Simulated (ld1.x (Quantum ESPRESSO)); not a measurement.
# Europium: generating and testing a PAW potential

Aim: build the potential from the settings below, then test how well it stands in for the atom: other configurations, scattering, ghost states and the plane-wave cutoff that it needs.

The numbers are computed with ld1.x (Quantum ESPRESSO) 7.5 (PBE, scalar-relativistic, spin-unpolarised reference atom).

### 1 Starting point

Typed settings, in words:

- element: europium (Eu, Z = 63)
- type: PAW
- frozen core: [Kr] 4d10
- valence charge: 17
- reference configuration: 4f7 5s2 5p6 5d0 6s2 6p0
- partial waves: 5s (bound): rcut 2.10, rcutus 2.25 bohr; 6s (bound): rcut 2.10, rcutus 2.25 bohr; 5p (bound): rcut 2.30, rcutus 2.70 bohr; 6p (bound, empty): rcut 2.30, rcutus 2.70 bohr; 5d (bound, empty): rcut 2.35, rcutus 2.60 bohr; 5d channel at 5.2 Ry: rcut 2.35, rcutus 2.60 bohr; 4f (bound): rcut 1.50, rcutus 1.75 bohr; 4f channel at 2 Ry: rcut 1.50, rcutus 1.75 bohr
- local potential: all-electron potential smoothed inside 2.60 bohr (lloc = -1)
- core correction: not asked for
- augmentation charge: PSQ, inside the norm-conserving radii

### 2 Generation

Eu.in reads:

```
 &input
   title='Eu', zed=63., rel=1, dft='PBE', iswitch=3,
   config='[Xe] 4f7 5d0 6s2 6p0',
   nld=4, rlderiv=2.95, eminld=-5.0, emaxld=5.0, deld=0.02
 /
 &inputp
   pseudotype=3, lpaw=.true., tm=.true., lloc=-1, rcloc=2.60,
   nlcc=.false.,
   which_augfun='PSQ', rmatch_augfun_nc=.true.,
   file_pseudopw='Eu.UPF', file_wfcaegen='ae.wfc', file_wfcncgen='nc.wfc', file_beta='beta', file_chi='chi', file_wfcusgen='us.wfc'
 /
8
5S  1  0   2.00   0.00  2.10  2.25  0.0
6S  2  0   2.00   0.00  2.10  2.25  0.0
5P  2  1   6.00   0.00  2.30  2.70  0.0
6P  3  1   0.00   0.00  2.30  2.70  0.0
5D  3  2   0.00   0.00  2.35  2.60  0.0
5D  3  2   0.00   5.20  2.35  2.60  0.0
4F  4  3   7.00   0.00  1.50  1.75  0.0
4F  4  3   0.00   2.00  1.50  1.75  0.0
 &test
   configts(1)='4f7 5s2 5p6 5d0 6s2 6p0'
 /
```

On the command line:

```sh
$ ld1.x < Eu.in > Eu.out
```

The output, Eu.out (without the banner and most projector matrices):

```text
     Program LD1 v.7.5
     --------------------------- All-electron run ----------------------------

     Eu
     scalar relativistic calculation

     atomic number is 63.00
     dft =PBE   lsd =0 sic =0 latt =0  beta=0.20 tr2=1.0E-14
     Exchange-correlation= PBE
                           (   1   4   3   4   0   0   0)
     mesh =1261 r(mesh) = 100.16965 a.u. xmin = -7.00 dx = 0.01250
     1 Ry =  13.60569312 eV, c = 137.03599908

     n l     nl                  e(Ry)          e(Ha)          e(eV)
     1 0     1S 1( 2.00)     -3555.2366     -1777.6183    -48371.4578
     2 0     2S 1( 2.00)      -583.8115      -291.9057     -7943.1601
     2 1     2P 1( 6.00)      -520.1192      -260.0596     -7076.5819
     3 0     3S 1( 2.00)      -128.4701       -64.2351     -1747.9252
     3 1     3P 1( 6.00)      -108.6520       -54.3260     -1478.2859
     4 0     4S 1( 2.00)       -25.5039       -12.7520      -346.9986
     4 1     4P 1( 6.00)       -18.9862        -9.4931      -258.3200
     3 2     3D 1(10.00)       -82.1721       -41.0860     -1118.0082
     5 0     5S 1( 2.00)        -3.2828        -1.6414       -44.6643
     5 1     5P 1( 6.00)        -1.7473        -0.8736       -23.7732
     4 2     4D 1(10.00)        -9.9095        -4.9548      -134.8257
     4 3     4F 1( 7.00)        -0.1997        -0.0998        -2.7164
     5 2     5D 1( 0.00)        -0.1144        -0.0572        -1.5568
     6 0     6S 1( 2.00)        -0.2663        -0.1331        -3.6226
     6 1     6P 1( 0.00)        -0.0879        -0.0440        -1.1962

     final scf error:  9.8E-15 reached in  29 iterations

     Etot =  -21688.134426 Ry,  -10844.067213 Ha, -295082.101417 eV

     Ekin =   23237.148938 Ry,   11618.574469 Ha,  316157.517498 eV
     Encl =  -52865.583343 Ry,  -26432.791671 Ha, -719272.903730 eV
     Eh   =    8424.299129 Ry,    4212.149564 Ha,  114618.428722 eV
     Exc  =    -483.999150 Ry,    -241.999575 Ha,   -6585.143907 eV

     normalization and overlap integrals

     s(1S/1S) =  1.000000  <r> =   0.0223  <r2> =    0.0007  r(max) =   0.0142
     s(2S/2S) =  1.000000  <r> =   0.0951  <r2> =    0.0107  r(max) =   0.0806
     s(2P/2P) =  1.000000  <r> =   0.0839  <r2> =    0.0086  r(max) =   0.0652
     s(3S/3S) =  1.000000  <r> =   0.2495  <r2> =    0.0711  r(max) =   0.2275
     s(3P/3P) =  1.000000  <r> =   0.2480  <r2> =    0.0713  r(max) =   0.2247
     s(4S/4S) =  1.000000  <r> =   0.5660  <r2> =    0.3615  r(max) =   0.5256
     s(4P/4P) =  1.000000  <r> =   0.5994  <r2> =    0.4086  r(max) =   0.5526
     s(3D/3D) =  1.000000  <r> =   0.2259  <r2> =    0.0600  r(max) =   0.1839
     s(5S/5S) =  1.000000  <r> =   1.3808  <r2> =    2.1470  r(max) =   1.2298
     s(5P/5P) =  1.000000  <r> =   1.6302  <r2> =    3.0277  r(max) =   1.4111
     s(4D/4D) =  1.000000  <r> =   0.6541  <r2> =    0.4967  r(max) =   0.5737
     s(4F/4F) =  1.000000  <r> =   0.9778  <r2> =    1.3493  r(max) =   0.5956
     s(5D/5D) =  1.000000  <r> =   3.3753  <r2> =   14.4915  r(max) =   2.1584
     s(6S/6S) =  1.000000  <r> =   4.2666  <r2> =   20.7166  r(max) =   3.6034
     s(6P/6P) =  1.000000  <r> =   6.0331  <r2> =   41.9713  r(max) =   4.9252

     ------------------------ End of All-electron run ------------------------

     --------------------- Generating PAW atomic setup --------------------

      Generating local potential from pseudized AE potential:
      Matching radius rcloc =   2.6000

      Local pseudo, rcloc= 2.604 Estimated cut-off energy=     3.68 Ry

      Computing core charge for PAW:

       r > 0.87 : true rho core
       r < 0.87 : rho core = a sin(br)/r    a=  34.84  b=   3.07

      Integrated core pseudo-charge :  13.00
      Wfc-us  5S rcutus= 2.241  Estimated cut-off energy=    11.01 Ry
      Wfc-us  6S rcutus= 2.241  Estimated cut-off energy=    22.16 Ry
      Wfc-us  5P rcutus= 2.669  Estimated cut-off energy=    12.04 Ry
      Wfc-us  6P rcutus= 2.669  Estimated cut-off energy=    22.35 Ry
      Wfc-us  5D rcutus= 2.604  Estimated cut-off energy=    16.57 Ry
      Wfc-us  5D rcutus= 2.604  Estimated cut-off energy=    17.63 Ry
      Wfc-us  4F rcutus= 1.745  Estimated cut-off energy=    52.41 Ry
      Wfc-us  4F rcutus= 1.745  Estimated cut-off energy=    45.64 Ry

     Required augmentation: PSQ   radius:    2.700000

     Q pseudized with Bessel functions
     Expected ecutrho=     261.1102 due to l1=  3   l2=  3

     Estimated PAW energy = -641.978194 Ryd

     The PAW screened D coefficients
     1.71691     1.10150     0.00000     0.00000     0.00000     0.00000
     0.00000     0.00000
     1.10150     0.40653     0.00000     0.00000     0.00000     0.00000
     0.00000     0.00000
     0.00000     0.00000    -0.74140     0.12176     0.00000     0.00000
     0.00000     0.00000
     0.00000     0.00000     0.12176    -0.04367     0.00000     0.00000
     0.00000     0.00000
     0.00000     0.00000     0.00000     0.00000    -0.10128    -0.00991
     0.00000     0.00000
     0.00000     0.00000     0.00000     0.00000    -0.00991     0.58940
     0.00000     0.00000
     0.00000     0.00000     0.00000     0.00000     0.00000     0.00000
    -1.86775     0.24959
     0.00000     0.00000     0.00000     0.00000     0.00000     0.00000
     0.24959     0.41231

     The PAW descreened D coefficients (US)
    -0.60262    -0.46498     0.00000     0.00000     0.00000     0.00000
     0.00000     0.00000
    -0.46498    -0.30720     0.00000     0.00000     0.00000     0.00000
     0.00000     0.00000
     0.00000     0.00000    -0.17338    -0.38851     0.00000     0.00000
     0.00000     0.00000
     0.00000     0.00000    -0.38851    -0.81557     0.00000     0.00000
     0.00000     0.00000
     0.00000     0.00000     0.00000     0.00000     0.09415     0.28241
     0.00000     0.00000
     0.00000     0.00000     0.00000     0.00000     0.28241     2.00138
     0.00000     0.00000
     0.00000     0.00000     0.00000     0.00000     0.00000     0.00000
     3.02415     2.97909
     0.00000     0.00000     0.00000     0.00000     0.00000     0.00000
     2.97909     1.88460

     ------------------- End of pseudopotential generation -------------------

     [... the all-electron block is printed once more ...]


     Computing logarithmic derivative in   2.93185
     Computing logarithmic derivative in   2.93185
     Computing the partial wave expansion
     R is outside the sphere for l=    0 j= 0.00
     R is outside the sphere for l=    0 j= 0.00
     R is outside the sphere for l=    1 j= 0.00
     R is outside the sphere for l=    1 j= 0.00
     R is outside the sphere for l=    2 j= 0.00
     R is outside the sphere for l=    2 j= 0.00
     R is outside the sphere for l=    3 j= 0.00
     R is outside the sphere for l=    3 j= 0.00

     ---------------------- Testing the pseudopotential ----------------------

     Eu
     scalar relativistic calculation

     atomic number is 63.00   valence charge is 17.00
     dft = SLA  PW   PBX  PBC   lsd =0 sic =0 latt =0  beta=0.20 tr2=1.0E-14
     mesh =1261 r(mesh) = 100.16965 xmin = -7.00 dx = 0.01250

     n l     nl             e AE (Ry)        e PS (Ry)    De AE-PS (Ry)
     4 3     4F   1( 7.00)       -0.19965       -0.19974        0.00009
     1 0     5S   1( 2.00)       -3.28277       -3.28284        0.00008
     2 1     5P   1( 6.00)       -1.74730       -1.74736        0.00007
     3 2     5D   1( 0.00)       -0.11443       -0.11447        0.00004
     2 0     6S   1( 2.00)       -0.26626       -0.26629        0.00003
     3 1     6P   1( 0.00)       -0.08792       -0.08794        0.00002

     eps = 8.6E-15  iter =  8

     Etot =  -21688.134426 Ry,  -10844.067213 Ha, -295082.101417 eV
     Etotps =  -641.978205 Ry,    -320.989103 Ha,   -8734.558453 eV

     Ekin =     369.548588 Ry,     184.774294 Ha,    5027.964688 eV
     Encl =    -704.762073 Ry,    -352.381037 Ha,   -9588.776493 eV
     Ehrt =     177.234347 Ry,      88.617173 Ha,    2411.396135 eV
     Ecxc =    -483.999067 Ry,    -241.999534 Ha,   -6585.142784 eV

     ---------------------- End of pseudopotential test ----------------------
```

Wall time 2.4 s (1 thread of Intel Xeon 6975P-C, shared host). (Generation and the later configuration tests together.)

All-electron and pseudo partial waves u(r) = r·R(r), from the program's wave files:

| r (bohr) | 4f AE | 4f PS | 6s AE | 6s PS |
| --- | --- | --- | --- | --- |
| 0.135 | 0.1460 | 0.0005 | -0.0580 | -0.1481 |
| 0.270 | 0.5717 | 0.0077 | -0.0168 | -0.2826 |
| 0.405 | 0.8925 | 0.0350 | 0.1418 | -0.3919 |
| 0.540 | 1.0179 | 0.0950 | 0.1097 | -0.4672 |
| 0.675 | 1.0101 | 0.1902 | -0.0217 | -0.5042 |
| 0.810 | 0.9393 | 0.3084 | -0.1472 | -0.5027 |
| 0.945 | 0.8468 | 0.4257 | -0.2239 | -0.4666 |
| 1.080 | 0.7524 | 0.5150 | -0.2467 | -0.4028 |
| 1.215 | 0.6643 | 0.5578 | -0.2261 | -0.3198 |
| 1.350 | 0.5849 | 0.5514 | -0.1750 | -0.2263 |
| 1.485 | 0.5146 | 0.5094 | -0.1057 | -0.1299 |
| 1.620 | 0.4530 | 0.4530 | -0.0276 | -0.0364 |
| 1.755 | 0.3993 | 0.3993 | 0.0524 | 0.0509 |
| 1.890 | 0.3526 | 0.3526 | 0.1299 | 0.1305 |
| 2.025 | 0.3120 | 0.3120 | 0.2020 | 0.2024 |
| 2.160 | 0.2769 | 0.2769 | 0.2671 | 0.2671 |
| 2.295 | 0.2463 | 0.2463 | 0.3245 | 0.3245 |
| 2.430 | 0.2198 | 0.2198 | 0.3740 | 0.3740 |
| 2.565 | 0.1967 | 0.1967 | 0.4161 | 0.4161 |
| 2.700 | 0.1766 | 0.1766 | 0.4510 | 0.4510 |
| 2.835 | 0.1589 | 0.1589 | 0.4794 | 0.4794 |
| 2.970 | 0.1435 | 0.1435 | 0.5018 | 0.5018 |
| 3.105 | 0.1299 | 0.1299 | 0.5191 | 0.5191 |
| 3.240 | 0.1179 | 0.1179 | 0.5315 | 0.5315 |
| 3.375 | 0.1073 | 0.1073 | 0.5397 | 0.5397 |
| 3.510 | 0.0979 | 0.0979 | 0.5442 | 0.5442 |

### 3 Configuration tests

Eu.test.in reads:

```
 &input
   title='Eu', zed=63., rel=1, dft='PBE', iswitch=2,
   config='[Xe] 4f7 5d0 6s2 6p0'
 /
 &test
   file_pseudo='Eu.UPF', nconf=8,
   configts(1)='4f7 5s2 5p6 5d0 6s2 6p0',
   configts(2)='4f7 5s2 5p6 5d0 6s1 6p0',
   configts(3)='4f7 5s2 5p6 5d0 6s0 6p0',
   configts(4)='4f6 5s2 5p6 5d0 6s0 6p0',
   configts(5)='4f7 5s2 5p6 5d0.5 6s1.5 6p0',
   configts(6)='4f7 5s2 5p6 5d1 6s0 6p0',
   configts(7)='4f7 5s2 5p6 5d0 6s0 6p1',
   configts(8)='4f8 5s2 5p6 5d0 6s0 6p0'
 /
```

On the command line:

```sh
$ ld1.x < Eu.test.in > Eu.test.out
```

Eu.test.out, the pseudopotential blocks:

```text
     ---------------------- Testing the pseudopotential ----------------------

     Eu
     scalar relativistic calculation

     atomic number is 63.00   valence charge is 17.00
     dft =SLA  PW   PBX  PBC   lsd =0 sic =0 latt =0  beta=0.20 tr2=1.0E-14
     mesh =1261 r(mesh) = 100.16965 xmin = -7.00 dx = 0.01250

     n l     nl             e AE (Ry)        e PS (Ry)    De AE-PS (Ry)
     4 3     4F   1( 7.00)       -0.19965       -0.19974        0.00009
     1 0     5S   1( 2.00)       -3.28277       -3.28284        0.00008
     2 1     5P   1( 6.00)       -1.74730       -1.74736        0.00007
     3 2     5D   1( 0.00)       -0.11443       -0.11447        0.00004
     2 0     6S   1( 2.00)       -0.26626       -0.26629        0.00003
     3 1     6P   1( 0.00)       -0.08792       -0.08794        0.00002

     eps = 8.6E-15  iter =  8

     Etot =  -21688.134427 Ry,  -10844.067213 Ha, -295082.101418 eV
     Etotps =  -641.978205 Ry,    -320.989103 Ha,   -8734.558453 eV

     Ekin =     369.548588 Ry,     184.774294 Ha,    5027.964688 eV
     Encl =    -704.762073 Ry,    -352.381037 Ha,   -9588.776493 eV
     Ehrt =     177.234347 Ry,      88.617173 Ha,    2411.396135 eV
     Ecxc =    -483.999067 Ry,    -241.999534 Ha,   -6585.142784 eV

     ---------------------- End of pseudopotential test ----------------------

     ---------------------- Testing the pseudopotential ----------------------

     Eu
     scalar relativistic calculation

     atomic number is 63.00   valence charge is 17.00
     dft =SLA  PW   PBX  PBC   lsd =0 sic =0 latt =0  beta=0.20 tr2=1.0E-14
     mesh =1261 r(mesh) = 100.16965 xmin = -7.00 dx = 0.01250

     n l     nl             e AE (Ry)        e PS (Ry)    De AE-PS (Ry)
     4 3     4F   1( 7.00)       -0.65419       -0.65361       -0.00058
     1 0     5S   1( 2.00)       -3.74202       -3.74225        0.00023
     2 1     5P   1( 6.00)       -2.20537       -2.20569        0.00032
     3 2     5D   1( 0.00)       -0.52385       -0.52393        0.00009
     2 0     6S   1( 1.00)       -0.62670       -0.62675        0.00005
     3 1     6P   1( 0.00)       -0.39243       -0.39274        0.00031

     eps = 1.1E-15  iter = 10

     Etot =  -21687.692061 Ry,  -10843.846031 Ha, -295076.082731 eV
     Etotps =  -641.535624 Ry,    -320.767812 Ha,   -8728.536831 eV
     dEtot_ae =       0.442365 Ry
     dEtot_ps =       0.442581 Ry,   Delta E=      -0.000216 Ry

     Ekin =     369.223327 Ry,     184.611663 Ha,    5023.539275 eV
     Encl =    -696.790337 Ry,    -348.395169 Ha,   -9480.315500 eV
     Ehrt =     169.761842 Ry,      84.880921 Ha,    2309.727520 eV
     Ecxc =    -483.730455 Ry,    -241.865228 Ha,   -6581.488126 eV

     ---------------------- End of pseudopotential test ----------------------

     ---------------------- Testing the pseudopotential ----------------------

     Eu
     scalar relativistic calculation

     atomic number is 63.00   valence charge is 17.00
     dft =SLA  PW   PBX  PBC   lsd =0 sic =0 latt =0  beta=0.20 tr2=1.0E-14
     mesh =1261 r(mesh) = 100.16965 xmin = -7.00 dx = 0.01250

     n l     nl             e AE (Ry)        e PS (Ry)    De AE-PS (Ry)
     4 3     4F   1( 7.00)       -1.18690       -1.18519       -0.00172
     1 0     5S   1( 2.00)       -4.28010       -4.28056        0.00046
     2 1     5P   1( 6.00)       -2.73905       -2.73974        0.00068
     3 2     5D   1( 0.00)       -1.00115       -1.00105       -0.00011
     2 0     6S   1( 0.00)       -1.02646       -1.02662        0.00016
     3 1     6P   1( 0.00)       -0.72712       -0.73033        0.00322

     eps = 3.8E-15  iter = 12

     Etot =  -21686.866256 Ry,  -10843.433128 Ha, -295064.847080 eV
     Etotps =  -640.709447 Ry,    -320.354724 Ha,   -8717.296124 eV
     dEtot_ae =       1.268170 Ry
     dEtot_ps =       1.268758 Ry,   Delta E=      -0.000587 Ry

     Ekin =     368.537625 Ry,     184.268812 Ha,    5014.209824 eV
     Encl =    -687.271168 Ry,    -343.635584 Ha,   -9350.800605 eV
     Ehrt =     161.475596 Ry,      80.737798 Ha,    2196.987406 eV
     Ecxc =    -483.451500 Ry,    -241.725750 Ha,   -6577.692749 eV

     ---------------------- End of pseudopotential test ----------------------
```

5 tests gave no usable energy difference (4f6 5s2 5p6 5d0 6s0 6p0; 4f7 5s2 5p6 5d0.5 6s1.5 6p0; 4f7 5s2 5p6 5d1 6s0 6p0; 4f7 5s2 5p6 5d0 6s0 6p1; others); the test run stopped with "negative rho".

Energies count from the reference configuration 4f7 5s2 5p6 5d0 6s2 6p0; the error is all-electron less pseudo.

```tsv
valence configuration	charge	ΔE all-electron (eV)	error AE − PS (meV)
4f7 5s2 5p6 5d0 6s1 6p0	+1	6.019	-2.9
4f7 5s2 5p6 5d0 6s0 6p0	+2	17.254	-8.0
```

### 4 Logarithmic derivatives

Taken from the files of the generation run. The phase is arctan(r·u′/u) with u = r·R, unwrapped, with energies in Ry. A pole is an energy at which the radial function vanishes at the test radius. The pseudo phase is shifted by a multiple of π to meet the all-electron one at the reference energy. Levels narrower than the energy grid can be missing from the poles. Left out: s, p, where the overlap operator is not positive , so their phases aren't trusted. The last column is the largest difference on the grid between −1 and +1 Ry.

```tsv
channel	radius (bohr)	reference (Ry)	poles AE	poles PS	window around the reference with phases within 0.05 rad (Ry)	largest difference near zero (rad)
d	2.93	-0.11	0.76	0.81	below 2.0	0.019
f	2.93	-0.20	-0.16, 3.55	-0.16, 3.66	below 4.7	0.007
```

Phases (rad) along the scan:

| E (Ry) | d AE | d PS | f AE | f PS |
| --- | --- | --- | --- | --- |
| -5.00 | 1.415 | 1.418 | 1.427 | 1.428 |
| -4.48 | 1.406 | 1.409 | 1.420 | 1.421 |
| -3.96 | 1.395 | 1.398 | 1.412 | 1.413 |
| -3.44 | 1.381 | 1.385 | 1.403 | 1.403 |
| -2.92 | 1.363 | 1.367 | 1.391 | 1.391 |
| -2.40 | 1.338 | 1.343 | 1.376 | 1.377 |
| -1.88 | 1.301 | 1.307 | 1.357 | 1.358 |
| -1.36 | 1.237 | 1.245 | 1.331 | 1.332 |
| -0.84 | 1.091 | 1.101 | 1.287 | 1.289 |
| -0.32 | 0.404 | 0.411 | 1.070 | 1.073 |
| 0.20 | -1.251 | -1.244 | -1.885 | -1.882 |
| 0.72 | -1.560 | -1.545 | -2.051 | -2.046 |
| 1.24 | -1.684 | -1.661 | -2.457 | -2.447 |
| 1.76 | -1.790 | -1.753 | -3.686 | -3.684 |
| 2.28 | -1.948 | -1.876 | -4.370 | -4.369 |
| 2.80 | -2.361 | -2.162 | -4.578 | -4.574 |
| 3.32 | -3.641 | -3.292 | -4.680 | -4.670 |
| 3.84 | -4.307 | -4.256 | -4.750 | -4.732 |
| 4.36 | -4.502 | -4.494 | -4.814 | -4.781 |
| 4.88 | -4.592 | -4.591 | -4.896 | -4.829 |

### 5 Cutoff and ghost test in a Bessel basis

A separate test, outside the generator: the pseudo-atom's Hamiltonian at the reference potential is diagonalised in spherical Bessel functions j_l(qr) that vanish at 20 bohr, with q² up to the cutoff.

No cutoffs are read. The overlap operator is not positive in s, p (lowest eigenvalue -0.064), so the test is not defined there. The ghost test is not conclusive.

### 6 Results

```
                                                quantity                                                     value
                                                 cutoffs                                            not determined
                                            bound ghosts                                            not determined
                            largest test error (AE − PS)  -8.0 meV, for 4f7 5s2 5p6 5d0 6s0 6p0 (5 tests unsolved)
largest phase difference near zero energy, channels read                                                 0.019 rad
         lowest eigenvalue of the overlap (Bessel basis)                                                -0.064 (s)
               density cutoff estimated by the generator                                                    261 Ry
```

The overlap operator is not positive definite in s, p, so a plane-wave run would break down once the basis is large enough. The worst unpolarised test, 4f7 5s2 5p6 5d0 6s0 6p0, is off by 8.0 meV on 17.3 eV; by total energies transferability rates as good where solved. The test run broke off, so later configurations gave nothing; the verdict rests on few tests. No cutoffs are read. Ghosts could not be judged. Near zero energy the phases of the channels with partial waves that could be evaluated agree within 0.019 rad. All of this concerns the isolated atom, not yet a solid.
